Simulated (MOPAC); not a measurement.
# PM3 run of C7H6N2 (1H-indazole), part 2 of 2

MOPAC 23.2.5. The steps go on from the part before.

### 3 The doublet cation: the energy at PM3

Input file mol.mop:

```
PM3 DOUBLET 1SCF DISP CHARGE=1 AUX(PRECISION=6) THREADS=1


C      0.238964 +1    -1.115869 +1    -1.622342 +1
C      1.197719 +1    -1.447162 +1    -0.646110 +1
C      1.236660 +1    -0.808908 +1     0.578823 +1
C      0.282514 +1     0.189914 +1     0.806553 +1
N     -0.016571 +1     0.968568 +1     1.955927 +1
N     -1.022347 +1     1.861434 +1     1.628042 +1
C     -1.478443 +1     1.594409 +1     0.403147 +1
C     -0.683512 +1     0.534213 +1    -0.173150 +1
C     -0.706786 +1    -0.132789 +1    -1.400932 +1
H      0.249332 +1    -1.654567 +1    -2.575767 +1
H      1.928304 +1    -2.232284 +1    -0.869208 +1
H      1.980144 +1    -1.069394 +1     1.338122 +1
H      0.672302 +1     1.282043 +1     2.592792 +1
H     -2.316755 +1     2.126099 +1    -0.045477 +1
H     -1.455832 +1     0.123410 +1    -2.156275 +1
```

Started as:

```sh
mopac mol.mop
```

mol.out:

```text
MOPAC v23.2.5
PM3 CALCULATION RESULTS

 *  PM3        - The PM3 Hamiltonian to be used
 *  DOUBLET    - SPIN STATE DEFINED AS A DOUBLET
 *
 *
 *
 *                 CHARGE ON SYSTEM = +1
 *
 *
 *
 *  1SCF       - DO 1 SCF AND THEN STOP
 *  THREADS=1  - MULTI-THREADING NOT USED
 *  AUX        - OUTPUT AUXILIARY INFORMATION
 *  DISP       - PRINT DISPERSION AND HYDROGEN BOND ENERGIES
PM3 DOUBLET 1SCF DISP CHARGE=1 AUX(PRECISION=6) THREADS=1

   ATOM   CHEMICAL          X               Y               Z
  NUMBER   SYMBOL      (ANGSTROMS)     (ANGSTROMS)     (ANGSTROMS)

     1       C          0.23896400  *  -1.11586900  *  -1.62234200  *
     2       C          1.19771900  *  -1.44716200  *  -0.64611000  *
     3       C          1.23666000  *  -0.80890800  *   0.57882300  *
     4       C          0.28251400  *   0.18991400  *   0.80655300  *
     5       N         -0.01657100  *   0.96856800  *   1.95592700  *
     6       N         -1.02234700  *   1.86143400  *   1.62804200  *
     7       C         -1.47844300  *   1.59440900  *   0.40314700  *
     8       C         -0.68351200  *   0.53421300  *  -0.17315000  *
     9       C         -0.70678600  *  -0.13278900  *  -1.40093200  *
    10       H          0.24933200  *  -1.65456700  *  -2.57576700  *
    11       H          1.92830400  *  -2.23228400  *  -0.86920800  *
    12       H          1.98014400  *  -1.06939400  *   1.33812200  *
    13       H          0.67230200  *   1.28204300  *   2.59279200  *
    14       H         -2.31675500  *   2.12609900  *  -0.04547700  *
    15       H         -1.45583200  *   0.12341000  *  -2.15627500  *

          CARTESIAN COORDINATES

    NO.       ATOM           X           Y           Z

     1         C          0.2390     -1.1159     -1.6223
     2         C          1.1977     -1.4472     -0.6461
     3         C          1.2367     -0.8089      0.5788
     4         C          0.2825      0.1899      0.8066
     5         N         -0.0166      0.9686      1.9559
     6         N         -1.0223      1.8614      1.6280
     7         C         -1.4784      1.5944      0.4031
     8         C         -0.6835      0.5342     -0.1731
     9         C         -0.7068     -0.1328     -1.4009
    10         H          0.2493     -1.6546     -2.5758
    11         H          1.9283     -2.2323     -0.8692
    12         H          1.9801     -1.0694      1.3381
    13         H          0.6723      1.2820      2.5928
    14         H         -2.3168      2.1261     -0.0455
    15         H         -1.4558      0.1234     -2.1563

           Empirical Formula: C7 H6 N2  =    15 atoms

      MOLECULAR POINT GROUP   :   C1

 DOUBLET STATE CALCULATION

          UHF CALCULATION, NO. OF ALPHA ELECTRONS =   22
                           NO. OF BETA  ELECTRONS =   21

 -------------------------------------------------------------------------------
 PM3 DOUBLET 1SCF DISP CHARGE=1 AUX(PRECISION=6) THREADS=1

     1SCF WAS SPECIFIED, SO BFGS WAS NOT USED
     SCF FIELD WAS ACHIEVED

                              PM3 CALCULATION

          FINAL HEAT OF FORMATION =        261.05853 KCAL/MOL =    1092.26888 KJ/MOL

          TOTAL ENERGY            =     -28507.13090 KCAL/MOL = ELECTRONIC ENERGY + CORE-CORE REPULSION
          ENERGY OF ATOMS         =      28768.18943 KCAL/MOL
                              SUM =        261.05853 KCAL/MOL
          DISPERSION ENERGY       =          0.00000 KCAL/MOL
                              SUM =        261.05853 KCAL/MOL = FINAL HEAT OF FORMATION

          TOTAL ENERGY            =      -1236.18620 EV
          ELECTRONIC ENERGY       =      -5912.92003 EV
          CORE-CORE REPULSION     =       4676.73383 EV
          COSMO AREA              =        148.18 SQUARE ANGSTROMS
          COSMO VOLUME            =        142.44 CUBIC ANGSTROMS

          IONIZATION POTENTIAL    =         14.690246 EV
          ALPHA SOMO LUMO (EV)    =        -14.690 -5.571
          BETA  SOMO LUMO (EV)    =        -15.033 -8.037
          NO. OF ALPHA ELECTRONS  =         22
          NO. OF BETA  ELECTRONS  =         21
          MOLECULAR WEIGHT        =        118.1378         POINT GROUP:  C1

          MOLECULAR DIMENSIONS (Angstroms)

            Atom       Atom       Distance
            H    14    H    11     6.13959
            H    13    H    10     5.41647
            N     5    H    10     0.35259

          SCF CALCULATIONS        =          1

          WALL-CLOCK TIME         =      0.039 SECONDS
          COMPUTATION TIME        =      0.036 SECONDS

   ATOM   CHEMICAL          X               Y               Z
  NUMBER   SYMBOL      (ANGSTROMS)     (ANGSTROMS)     (ANGSTROMS)

     1       C          0.23896400  *  -1.11586900  *  -1.62234200  *
     2       C          1.19771900  *  -1.44716200  *  -0.64611000  *
     3       C          1.23666000  *  -0.80890800  *   0.57882300  *
     4       C          0.28251400  *   0.18991400  *   0.80655300  *
     5       N         -0.01657100  *   0.96856800  *   1.95592700  *
     6       N         -1.02234700  *   1.86143400  *   1.62804200  *
     7       C         -1.47844300  *   1.59440900  *   0.40314700  *
     8       C         -0.68351200  *   0.53421300  *  -0.17315000  *
     9       C         -0.70678600  *  -0.13278900  *  -1.40093200  *
    10       H          0.24933200  *  -1.65456700  *  -2.57576700  *
    11       H          1.92830400  *  -2.23228400  *  -0.86920800  *
    12       H          1.98014400  *  -1.06939400  *   1.33812200  *
    13       H          0.67230200  *   1.28204300  *   2.59279200  *
    14       H         -2.31675500  *   2.12609900  *  -0.04547700  *
    15       H         -1.45583200  *   0.12341000  *  -2.15627500  *

                             CARTESIAN COORDINATES

   1    C        0.238964000    -1.115869000    -1.622342000
   2    C        1.197719000    -1.447162000    -0.646110000
   3    C        1.236660000    -0.808908000     0.578823000
   4    C        0.282514000     0.189914000     0.806553000
   5    N       -0.016571000     0.968568000     1.955927000
   6    N       -1.022347000     1.861434000     1.628042000
   7    C       -1.478443000     1.594409000     0.403147000
   8    C       -0.683512000     0.534213000    -0.173150000
   9    C       -0.706786000    -0.132789000    -1.400932000
  10    H        0.249332000    -1.654567000    -2.575767000
  11    H        1.928304000    -2.232284000    -0.869208000
  12    H        1.980144000    -1.069394000     1.338122000
  13    H        0.672302000     1.282043000     2.592792000
  14    H       -2.316755000     2.126099000    -0.045477000
  15    H       -1.455832000     0.123410000    -2.156275000

           Empirical Formula: C7 H6 N2  =    15 atoms

      MOLECULAR POINT GROUP   :   C1

          ALPHA EIGENVALUES
 -45.95624 -40.04504 -35.88140 -32.06391 -31.84890 -27.04951 -26.14920 -25.94778
 -23.83583 -22.18231 -21.56185 -21.04369 -20.19212 -20.15540 -19.87563 -18.03244
 -17.92665 -17.62295 -16.72378 -16.26311 -14.98625 -14.69025  -5.57077  -5.21503
  -4.20549  -3.85988  -2.70704  -2.57641  -2.19328  -1.93973  -1.80799  -1.64993
  -1.40582  -0.90390  -0.60726  -0.47165  -0.32434  -0.04870   0.24443   0.59473
   0.91719   0.99820

           BETA EIGENVALUES
 -45.82952 -39.83670 -35.63777 -32.06217 -31.42009 -26.94843 -26.06440 -25.83395
 -23.75099 -22.05639 -21.47708 -20.85178 -20.08814 -19.89609 -19.61448 -17.95998
 -17.62280 -17.19111 -16.35473 -15.43543 -15.03275  -8.03674  -5.12616  -4.53443
  -3.80257  -3.47878  -2.55080  -2.33028  -2.03388  -1.85155  -1.70855  -1.60817
  -1.27241  -0.85512  -0.52054  -0.41953  -0.23462   0.04668   0.31582   0.68370
   0.97612   1.06657

              NET ATOMIC CHARGES AND DIPOLE CONTRIBUTIONS

  ATOM NO.   TYPE          CHARGE      No. of ELECS.   s-Pop       p-Pop
    1          C          -0.010997        4.0110     1.19217     2.81883
    2          C          -0.064925        4.0649     1.18967     2.87526
    3          C           0.055492        3.9445     1.17261     2.77190
    4          C          -0.271984        4.2720     1.21901     3.05297
    5          N           0.605844        4.3942     1.27522     3.11893
    6          N          -0.216404        5.2164     1.70212     3.51429
    7          C           0.154586        3.8454     1.21992     2.62549
    8          C          -0.196718        4.1967     1.18530     3.01142
    9          C           0.096561        3.9034     1.17616     2.72728
   10          H           0.141553        0.8584     0.85845
   11          H           0.145015        0.8550     0.85499
   12          H           0.139278        0.8607     0.86072
   13          H           0.110607        0.8894     0.88939
   14          H           0.172906        0.8271     0.82709
   15          H           0.139189        0.8608     0.86081
 DIPOLE           X         Y         Z       TOTAL
 POINT-CHG.     0.612    -0.292     0.669     0.953
 HYBRID         0.532    -0.529    -0.585     0.952
 SUM            1.144    -0.822     0.084     1.411

          ATOMIC ORBITAL ELECTRON POPULATIONS

     Atom    s        px        py        pz
    1  C   1.19217   0.90937   0.92317   0.98628
    2  C   1.18967   0.97221   0.97554   0.92751
    3  C   1.17261   0.91750   0.88214   0.97226
    4  C   1.21901   1.04209   1.07044   0.94045
    5  N   1.27522   1.03824   1.04963   1.03107
    6  N   1.70212   1.11744   1.19446   1.20239
    7  C   1.21992   0.89424   0.84520   0.88605
    8  C   1.18530   0.99416   1.02920   0.98806
    9  C   1.17616   0.92695   0.87883   0.92149
   10  H   0.85845
   11  H   0.85499
   12  H   0.86072
   13  H   0.88939
   14  H   0.82709
   15  H   0.86081

                    (SZ)    =    0.500000
                    (S**2)  =    0.912731

          ATOMIC ORBITAL SPIN POPULATIONS

    Atom   Total    s     px     py     pz
         Atomic
    1  C  0.3252  0.020  0.113  0.132  0.060
    2  C -0.2848 -0.021 -0.096 -0.112 -0.056
    3  C  0.4296  0.027  0.153  0.176  0.073
    4  C -0.2612 -0.022 -0.087 -0.122 -0.030
    5  N  0.6499  0.053  0.175  0.250  0.171
    6  N -0.1751  0.003 -0.088 -0.058 -0.032
    7  C  0.3087  0.019  0.119  0.125  0.046
    8  C  0.0591  0.002  0.024  0.022  0.011
    9  C  0.0169 -0.002  0.008  0.011 -0.000
   10  H -0.0228 -0.023
   11  H  0.0185  0.018
   12  H -0.0289 -0.029
   13  H -0.0123 -0.012
   14  H -0.0213 -0.021
   15  H -0.0015 -0.002

 *                    *
 * JOB ENDED NORMALLY *
 *                    *

 TOTAL JOB TIME:             0.05 SECONDS

 == MOPAC DONE ==
```

It took 0.06 s on 1 thread of Arm Neoverse N1, shared host.

### 4 Summary of results

The summary covers parts 1 to 2.

At PM3:

| quantity | value |
| --- | --- |
| run 2, PM3: heat of formation | 65.2 kcal/mol |
| run 2, PM3: lowest harmonic wavenumber | 200 cm⁻¹ |
| run 2, PM3: highest harmonic wavenumber | 3438 cm⁻¹ |
| run 2, PM3: zero-point energy | 304.9 kJ/mol |
| doublet cation: total energy | -45.42900 Eh |
| doublet cation: HOMO energy (over α and β) | -14.69 eV |
| doublet cation: LUMO energy (over α and β) | -8.04 eV |
| doublet cation: heat of formation | 261.1 kcal/mol |
| doublet cation: ⟨S²⟩ | 0.913 |
| vertical ionisation energy (to the doublet cation) | 8.495 eV |

In words: The vertical ionisation energy comes to 8.50 eV (196 kcal/mol). All 39 modes (run 2, PM3) are real, so the shape is a minimum at this level. ⟨S²⟩ (doublet cation) is 0.91 where a pure doublet has 0.75: the reference is spin-contaminated.
